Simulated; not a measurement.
**Mn2AlCu3: a trial structure relaxed**

Where does this trial cell of Mn2AlCu3 go when cell and atoms are let free?

Method: DFT PBE, scalar-relativistic, plane waves, PAW.

### Step 1. Starting point

Symmetry: P6/mmm, No. 191, hexagonal system. The conventional cell has a = 4.448 Å, b = 4.448 Å, c = 5.715 Å, α = 90.00°, β = 90.00°, γ = 120.00°. Around Mn (site symmetry 6mm) lie 1 Al at 1.83 Å and 1 Mn at 2.05 Å. Al (site symmetry 6/mmm) is surrounded by 2 Mn at 1.83 Å. Around Cu (site symmetry mmm) lie 4 Cu at 2.22 Å and 4 Mn at 2.45 Å.

Coordinates:

```xyz
6
Lattice="4.4476 0.0000 0.0000 -2.2238 3.8517 0.0000 0.0000 0.0000 5.7153" Properties=species:S:1:pos:R:3 pbc="T T T"
Mn    0.0000    0.0000    3.8845
Mn    0.0000    0.0000    1.8308
Al    0.0000    0.0000    0.0000
Cu    2.2238    0.0000    2.8576
Cu   -1.1119    1.9259    2.8576
Cu    1.1119    1.9259    2.8576
```

Recipe of the guess: random cell by space group and Wyckoff sites (P6/mmm, No. 191). Lengths come from tabulated atomic sizes and are only a guess.

### Step 2. A first look at the guess

input.yaml reads:

```yaml
crystal:
  lattice:
    - [4.44756655, 0.0, 0.0]
    - [-2.22378327, 3.85170561, 0.0]
    - [0.0, 0.0, 5.71526999]
  atoms:
    - { symbol: Mn, position: [0.0, 0.0, 0.67966649], spin: 4.0 }
    - { symbol: Mn, position: [0.0, 0.0, 0.32033351], spin: 4.0 }
    - { symbol: Al, position: [0.0, 0.0, 0.0] }
    - { symbol: Cu, position: [0.5, 0.0, 0.5] }
    - { symbol: Cu, position: [0.0, 0.5, 0.5] }
    - { symbol: Cu, position: [0.5, 0.5, 0.5] }
basis:
  ecutwfc: 420
kpoints:
  mp_grid: { grid: [6, 6, 4] }
hamiltonian:
  xc: pbe
scf:
  occupations: { method: gaussian, width: 0.1 }
  lower_state_search: "off"
output:
  forces: true
  stress: true
  eigenvalues: true
  populations: true
magnetization:
  spin_polarized: true
```

Command:

```sh
dft run input.yaml --threads 1 --pin off --max-ram 2560MiB --backend cpu --events-out ev --progress --plain --runs-dir out
```

Output:

```text
Warning: RAYON_NUM_THREADS=1 ignored (pool sized by the plan → 1); use --threads N
Engine: dft, x86_64-unknown-linux-gnu
Pseudopotentials: kind: paw
Pseudopotential: Mn, paw, valence charge 15, recommended cutoff 420 eV (normal), Mn.paw
Pseudopotential: Al, paw, valence charge 3, recommended cutoff 420 eV (normal), Al.paw
Pseudopotential: Cu, paw, valence charge 19, recommended cutoff 420 eV (normal), Cu.paw
Functional definition: PBE
  parameter kappa = 0.804
  parameter beta = 0.06672455060314922
  exchange = pbe_x(kappa = kappa, mu = beta*pi^2/3)
  correlation = pbe_c(beta = beta)
Crystal: 6 atoms, lattice volume = 97.907 Å³
Basis set: ecut = 420 eV, 1945 PW (Γ), exchange–correlation on 60×60×80 points (8 copies of the dense FFT grid, shifted against one another)
Bands: 59, of which v1, the nominal top of the filled ones, is band 45 counted from 1 (44 counted from 0)
Symmetry: 24 space group operations
Space group: P6/mmm (ITA 191), of the structure as read, at distance tolerance 4.6e-5 Å
Magnetic group: BNS 191.233 (UNI 1463), of the structure as read, at distance tolerance 4.6e-5 Å
k-points: 21 of 144
Non-local potential: Mn, projectors of the file, l = 0: 3, l = 1: 2, l = 2: 3, l = 3: 1
Non-local potential: Al, projectors of the file, l = 0: 2, l = 1: 2, l = 2: 1
Non-local potential: Cu, projectors of the file, l = 0: 3, l = 1: 2, l = 2: 3, l = 3: 1
PAW form: soft (Blöchl's): semilocal exchange-correlation on the pseudo side does not see the compensation charge
PAW one-centre angular grid: Mn, 590 points (default); XC on 64 Gauss nodes
PAW one-centre angular grid: Al, 110 points (default); XC on 64 Gauss nodes
PAW one-centre angular grid: Cu, 590 points (default); XC on 64 Gauss nodes
Initial density: superposition of atomic densities (chi_scale 0.1, normalization cell)
Starting moments: Σ|m| = 8 μB on 2 of 6 sites
Initial wavefunctions: pseudopotential atomic-orbital guess
Functional: x = pbe(κ = 0.804, μ = 0.2195149727645171), c = pbe(β = 0.06672455060314922)
SCF iter   1: F=—  HF=-28219.308155 eV  |F-HF|=—  |Δ(HF+E_count)|=         —  Δρ=4.44e-1 (↑2.69e-1 ↓4.44e-1)  dr2=4.51e2  dr2_m=2.01e1  M=1.948 μB ∫|m|=2.548 μB  β_m=0.30  ethr=3.10e-3  ⟨swp⟩=6.3  Hψ=9520  notcnv=0  defer=10
preconditioner: auto → Kerker (q_TF=auto, 2.690 Å⁻¹)  [metal: Δε(μ)=0.029 eV  Ē_g=7.399 eV  σ=0.100 eV  W_gap=0.16  n_scr=22 (ndim 8)  ℏωp=26.5 eV  f_vac=0.130  D(μ)=7.96/eV (n_scr^D=96)]
spin=Collinear: Kerker preconditioning applied to the charge; magnetization (m = ρ↑ − ρ↓) channel mixes plain (no charge-response kernel on spin).
SCF iter   2: F=—  HF=-28223.310577 eV  |F-HF|=—  |Δ(HF+E_count)|=    4.00e0  Δρ=2.58e-1 (↑2.58e-1 ↓1.56e-1)  dr2=1.04e2  dr2_m=6.70e0  M=5.374 μB ∫|m|=5.515 μB  β_m=0.30  ethr=3.10e-3  ⟨swp⟩=4.3  Hψ=7052  notcnv=0  defer=217
SCF iter   3: F=—  HF=-28201.144114 eV  |F-HF|=—  |Δ(HF+E_count)|=    2.22e1  Δρ=8.55e-2 (↑8.55e-2 ↓5.74e-2)  dr2=9.34e0  dr2_m=1.49e0  M=6.603 μB ∫|m|=6.839 μB  β_m=0.30  ethr=3.10e-3  ⟨swp⟩=3.9  Hψ=6655  notcnv=0  defer=233
SCF iter   4: F=—  HF=-28199.403337 eV  |F-HF|=—  |Δ(HF+E_count)|=    1.74e0  Δρ=4.64e-2 (↑4.64e-2 ↓4.01e-2)  dr2=1.31e0  dr2_m=1.45e0  M=6.327 μB ∫|m|=6.671 μB  β_m=0.30  ethr=3.10e-3  ⟨swp⟩=3.2  Hψ=4780  notcnv=0  defer=253
SCF iter   5: F=—  HF=-28199.473837 eV  |F-HF|=—  |Δ(HF+E_count)|=   7.05e-2  Δρ=4.06e-2 (↑2.14e-2 ↓4.06e-2)  dr2=1.20e0  dr2_m=7.58e-1  M=6.194 μB ∫|m|=6.575 μB  β_m=0.30  ethr=1.45e-3  ⟨swp⟩=2.6  Hψ=4382  notcnv=0  defer=250
SCF iter   6: F=—  HF=-28199.487003 eV  |F-HF|=—  |Δ(HF+E_count)|=   1.32e-2  Δρ=3.05e-2 (↑3.05e-2 ↓2.09e-2)  dr2=1.08e0  dr2_m=3.48e-1  M=6.361 μB ∫|m|=6.686 μB  β_m=0.30  ethr=1.33e-3  ⟨swp⟩=2.7  Hψ=3710  notcnv=0  defer=250
Mixer restart at iter 6: flushing history
spin-set hold released at iteration 6 (the charge has settled, or the pull on large starting moments outlasts its swing): the magnetisation degrees of freedom join the quasi-Newton model from the next iteration; the mixer history was flushed
SCF iter   7: F=—  HF=-28199.418410 eV  |F-HF|=—  |Δ(HF+E_count)|=   6.86e-2  Δρ=1.89e-2 (↑1.58e-2 ↓1.89e-2)  dr2=1.06e-1  dr2_m=2.57e-1  M=6.187 μB ∫|m|=6.551 μB  β_m=0.40  ethr=1.20e-3  ⟨swp⟩=2.1  Hψ=4096  notcnv=0  defer=250
SCF iter   8: F=—  HF=-28199.436447 eV  |F-HF|=—  |Δ(HF+E_count)|=   1.80e-2  Δρ=1.61e-2 (↑1.61e-2 ↓1.13e-2)  dr2=1.40e-1  dr2_m=1.53e-1  M=6.133 μB ∫|m|=6.492 μB  β_m=0.35  ethr=1.17e-4  ⟨swp⟩=2.0  Hψ=3563  notcnv=0  defer=250
SCF iter   9: F=—  HF=-28199.467291 eV  |F-HF|=—  |Δ(HF+E_count)|=   3.08e-2  Δρ=1.02e-2 (↑4.10e-3 ↓1.02e-2)  dr2=8.56e-2  dr2_m=3.98e-2  M=5.965 μB ∫|m|=6.351 μB  β_m=0.56  ethr=1.17e-4  ⟨swp⟩=2.1  Hψ=3300  notcnv=0  defer=250
SCF iter  10: F=—  HF=-28199.481775 eV  |F-HF|=—  |Δ(HF+E_count)|=   1.45e-2  Δρ=4.83e-3 (↑4.83e-3 ↓4.52e-3)  dr2=4.85e-2  dr2_m=4.38e-3  M=5.809 μB ∫|m|=6.194 μB  β_m=0.61  ethr=9.51e-5  ⟨swp⟩=2.1  Hψ=3454  notcnv=0  defer=250
SCF iter  11: F=—  HF=-28199.476143 eV  |F-HF|=—  |Δ(HF+E_count)|=   5.63e-3  Δρ=1.63e-3 (↑9.38e-4 ↓1.63e-3)  dr2=4.83e-3  dr2_m=1.87e-4  M=5.790 μB ∫|m|=6.157 μB  β_m=0.80  ethr=5.39e-5  ⟨swp⟩=2.0  Hψ=3450  notcnv=0  defer=250
SCF iter  12: F=—  HF=-28199.477570 eV  |F-HF|=—  |Δ(HF+E_count)|=   1.43e-3  Δρ=9.51e-4 (↑6.49e-4 ↓9.51e-4)  dr2=2.73e-3  dr2_m=4.45e-5  M=5.794 μB ∫|m|=6.160 μB  β_m=0.90  ethr=5.37e-6  ⟨swp⟩=2.2  Hψ=3411  notcnv=0  defer=248
SCF iter  13: F=—  HF=-28199.477917 eV  |F-HF|=—  |Δ(HF+E_count)|=   3.47e-4  Δρ=4.14e-4 (↑4.14e-4 ↓1.69e-4)  dr2=5.42e-4  dr2_m=2.19e-5  M=5.783 μB ∫|m|=6.148 μB  β_m=0.95  ethr=3.03e-6  ⟨swp⟩=2.0  Hψ=2947  notcnv=0  defer=248
SCF iter  14: F=—  HF=-28199.477978 eV  |F-HF|=—  |Δ(HF+E_count)|=   6.09e-5  Δρ=1.32e-4 (↑8.63e-5 ↓1.32e-4)  dr2=3.82e-5  dr2_m=5.82e-6  M=5.781 μB ∫|m|=6.145 μB  β_m=0.98  ethr=6.02e-7  ⟨swp⟩=2.0  Hψ=3082  notcnv=0  defer=248
SCF iter  15: F=—  HF=-28199.478526 eV  |F-HF|=—  |Δ(HF+E_count)|=   5.49e-4  Δρ=5.88e-5 (↑5.88e-5 ↓5.17e-5)  dr2=1.25e-5  dr2_m=1.87e-7  M=5.782 μB ∫|m|=6.147 μB  β_m=0.99  ethr=4.25e-8  ⟨swp⟩=2.0  Hψ=3235  notcnv=0  defer=248
SCF iter  16: F=—  HF=-28199.478526 eV  |F-HF|=—  |Δ(HF+E_count)|=   4.67e-7  Δρ=3.08e-5 (↑3.08e-5 ↓2.24e-5)  dr2=2.51e-6  dr2_m=3.83e-8  M=5.782 μB ∫|m|=6.147 μB  β_m=0.95  ethr=1.39e-8  ⟨swp⟩=2.0  Hψ=2673  notcnv=0  defer=248
SCF iter  17: F=—  HF=-28199.478526 eV  |F-HF|=—  |Δ(HF+E_count)|=   3.31e-7  Δρ=1.30e-5 (↑1.21e-5 ↓1.30e-5)  dr2=5.77e-7  dr2_m=1.54e-9  M=5.782 μB ∫|m|=6.147 μB  β_m=0.96  ethr=2.79e-9  ⟨swp⟩=2.0  Hψ=2818  notcnv=0  defer=248
SCF iter  18: F=—  HF=-28199.478526 eV  |F-HF|=—  |Δ(HF+E_count)|=   1.16e-8  Δρ=7.34e-6 (↑7.34e-6 ↓7.32e-6)  dr2=1.29e-7  dr2_m=2.76e-9  M=5.782 μB ∫|m|=6.147 μB  β_m=0.77  ethr=6.41e-10  ⟨swp⟩=2.0  Hψ=3215  notcnv=0  defer=248
SCF iter  19: F=-28199.478526 eV  HF=-28199.478526 eV  |F-HF|=7.39e-9  |Δ(HF+E_count)|=   2.32e-8  Δρ=2.02e-6 (↑2.02e-6 ↓1.25e-6)  dr2=1.12e-8  dr2_m=4.78e-10  M=5.782 μB ∫|m|=6.147 μB  ethr=1.11e-10  ⟨swp⟩=11.7  Hψ=10753  notcnv=0
SCF 1 converged in 19 iterations: F = -28199.478526 eV  dr2 = 1.12e-8
SCF converged after 19 iterations
Magnetization: 5.7818 μB (47.8909 up, 42.1091 down)
Absolute magnetization: 6.1527 μB (∫|ρ↑−ρ↓|, with the PAW one-centre terms)
Spin contamination: 0.1816 ħ² per cell (⟨S²⟩ above its minimum at these occupations)
Per-site moments (μB) at R_I (Å): [(2.108364290213332, 0.7552019048039256), (2.1083642902133324, 0.7552019048039256), (0.039995836734638635, 0.7552019048039256), (0.08142699465088203, 0.9173106000656177), (0.08142699465088196, 0.9173106000656178), (0.08142699465088173, 0.9173106000656177)]
Free energy (F): -28199.478526 eV
Harris-Foulkes:  -28199.478526 eV  (|F-HF|=7.39e-9)
Internal energy: -28199.459121 eV  (E = F + TS)
E sigma→0 (E₀):  -28199.468823 eV
Entropy (-TS):   -0.019404 eV (-3.234 meV/atom)
Fermi energy:    10.561815 eV
--- Per-component energies (eV) ---
  E_band       = -2036.057031
  E_kinetic    = 1557.920041
  E_local      = -27389.465246  (includes V_loc(G=0)·N_el)
  E_nonlocal   = 1670.519476
  E_hartree    = 12376.043383
  E_xc         = -541.644748
  E_vxc        = -674.265019  (∫ρ·V_xc dr)
  E_paw        = -8055.863659  (= ΣΔE_a)
  E_vpaw       = -1952.851380  (= ΣTr[D̂ρ^β])
  E_aug_tail   = 0.000944  (compensation charges beyond the density's cutoff)
  E_ewald      = -7816.969313
  E_smearing   = -0.019404  (= −TS)
  E_closure    = -0.000000  (closes the sum)
  Σ components = -28199.478526   (vs F -28199.478526, Δ=0.00e0)
--- Forces (eV/Å), atoms counted from 1 ---
  atom   1  Mn    -0.00000000     0.00000000    -7.49759389
  atom   2  Mn     0.00000000     0.00000000     7.49759389
  atom   3  Al    -0.00000000     0.00000000     0.00000000
  atom   4  Cu     0.00000000     0.00000000    -0.00000000
  atom   5  Cu     0.00000000    -0.00000000     0.00000000
  atom   6  Cu     0.00000000    -0.00000000     0.00000000
  max |Σ_I F_I| component: 6.68e-29 eV/Å
--- Stress (GPa, compression-positive) ---
       22.995185       0.000000      -0.000000
        0.000000      22.995185       0.000000
        0.000000       0.000000      74.154034
  P = ⅓ Tr σ = 40.0481 GPa (400.481 kbar)
--- Band table (eV; the first three rows and the last of 42) ---
  k-point 0 ↑: bands = ["-102.5854", "-102.5395", "-102.5395", "-69.4906", "-69.3086", "-60.2152", "-60.1101", "-60.1101", "-59.9451", "-59.8775", "-59.8775", "-59.7482", "-59.7105", "-59.7105", "-38.6598", "-38.3638", "-38.3638", "-38.2389", "-38.2389", "-37.6462", "2.1636", "4.6100", "5.1109", "5.1109", "5.8470", "6.0757", "6.4354", "6.6320", "6.6320", "6.8926", "6.8926", "7.3858", "7.3858", "7.8800", "7.9728", "7.9728", "8.0943", "8.4480", "8.4480", "8.9799", "8.9799", "9.2524", "9.6006", "9.6006", "9.6319", "9.7528", "9.7528", "9.9087", "11.4775", "11.4775", "12.1598", "17.5142", "17.5142", "17.7715", "17.7901", "17.7901", "18.4371", "19.1221", "19.1221"]
  k-point 1 ↑: bands = ["-102.5854", "-102.5395", "-102.5395", "-69.4875", "-69.3117", "-60.2152", "-60.1101", "-60.1101", "-59.9451", "-59.8775", "-59.8775", "-59.7482", "-59.7105", "-59.7105", "-38.6442", "-38.3642", "-38.3642", "-38.2385", "-38.2385", "-37.6628", "2.3036", "4.6576", "5.1143", "5.1143", "5.5719", "6.0735", "6.4955", "6.6260", "6.6260", "6.9443", "6.9443", "7.3945", "7.3945", "7.5163", "7.9786", "7.9786", "8.0943", "8.4476", "8.4476", "8.8198", "8.9450", "8.9450", "9.2524", "9.3147", "9.3147", "9.7664", "9.7664", "11.8205", "11.9931", "11.9931", "12.1877", "16.3854", "16.3854", "17.2555", "17.6306", "17.6306", "17.9139", "18.9992", "18.9992"]
  k-point 2 ↑: bands = ["-102.5854", "-102.5394", "-102.5394", "-69.4844", "-69.3149", "-60.2152", "-60.1101", "-60.1101", "-59.9451", "-59.8775", "-59.8775", "-59.7482", "-59.7105", "-59.7105", "-38.6282", "-38.3646", "-38.3646", "-38.2381", "-38.2381", "-37.6799", "2.4666", "4.7807", "5.1177", "5.1177", "5.1487", "6.0712", "6.5534", "6.6215", "6.6215", "6.9990", "6.9990", "7.3719", "7.4033", "7.4033", "7.9850", "7.9850", "8.0942", "8.4471", "8.4471", "8.5063", "8.9102", "8.9102", "9.0870", "9.0870", "9.2524", "9.7791", "9.7791", "12.2160", "12.5533", "12.5533", "13.9843", "15.2640", "15.4672", "15.4672", "17.8924", "17.8924", "17.9326", "18.3074", "18.3074"]
  k-point 20 ↓: bands = ["-102.4302", "-102.4302", "-102.4071", "-66.7885", "-66.6049", "-59.9674", "-59.9674", "-59.9310", "-59.8489", "-59.8489", "-59.7970", "-59.6080", "-59.6080", "-59.5887", "-36.5136", "-35.4977", "-35.4715", "-35.4715", "-35.3282", "-35.3282", "5.1143", "5.1143", "5.9658", "6.1737", "6.1737", "6.1756", "6.1767", "6.7283", "6.7283", "7.4896", "7.4896", "7.5080", "7.5633", "7.5633", "7.6213", "7.6213", "8.0315", "8.3246", "8.6988", "9.3615", "9.5624", "9.5624", "10.2793", "10.2793", "11.6837", "11.6837", "11.9567", "11.9567", "12.2821", "13.6341", "13.6341", "15.5167", "17.8198", "17.8198", "18.2649", "18.2649", "19.8336", "20.1909", "20.1909"]
--- Löwdin populations: 6 sites ---
  site symbol       q [e]    m [muB]
     0     Mn     15.0566     2.7858
     1     Mn     15.0566     2.7858
     2     Al      3.0409     0.0205
     3     Cu     18.7272     0.0505
     4     Cu     18.7272     0.0505
     5     Cu     18.7272     0.0505
  spilling = 0.007381 (of n_electrons = 90.000000)
```

Run time: 13 s. Hardware: 1 thread of Intel Xeon 6975P-C (Granite Rapids), shared host; peak memory 0.55 GiB.

Site by site:

| atom | moment in the atom's sphere (μB) | Löwdin electrons |
| --- | --- | --- |
| Mn1 | 2.11 | 15.06 |
| Mn2 | 2.11 | 15.06 |
| Al3 | 0.04 | 3.04 |
| Cu4 | 0.08 | 18.73 |
| Cu5 | 0.08 | 18.73 |
| Cu6 | 0.08 | 18.73 |

The Löwdin counts miss 0.66 of the 90 electrons, which the atomic orbitals do not span, so they are no charges.

The probe gives pressure 40.0 GPa, largest force 7.50 eV/Å, gap on this mesh none (metal). A cheap, loose relaxation comes first.

[end of part 1 of 4]
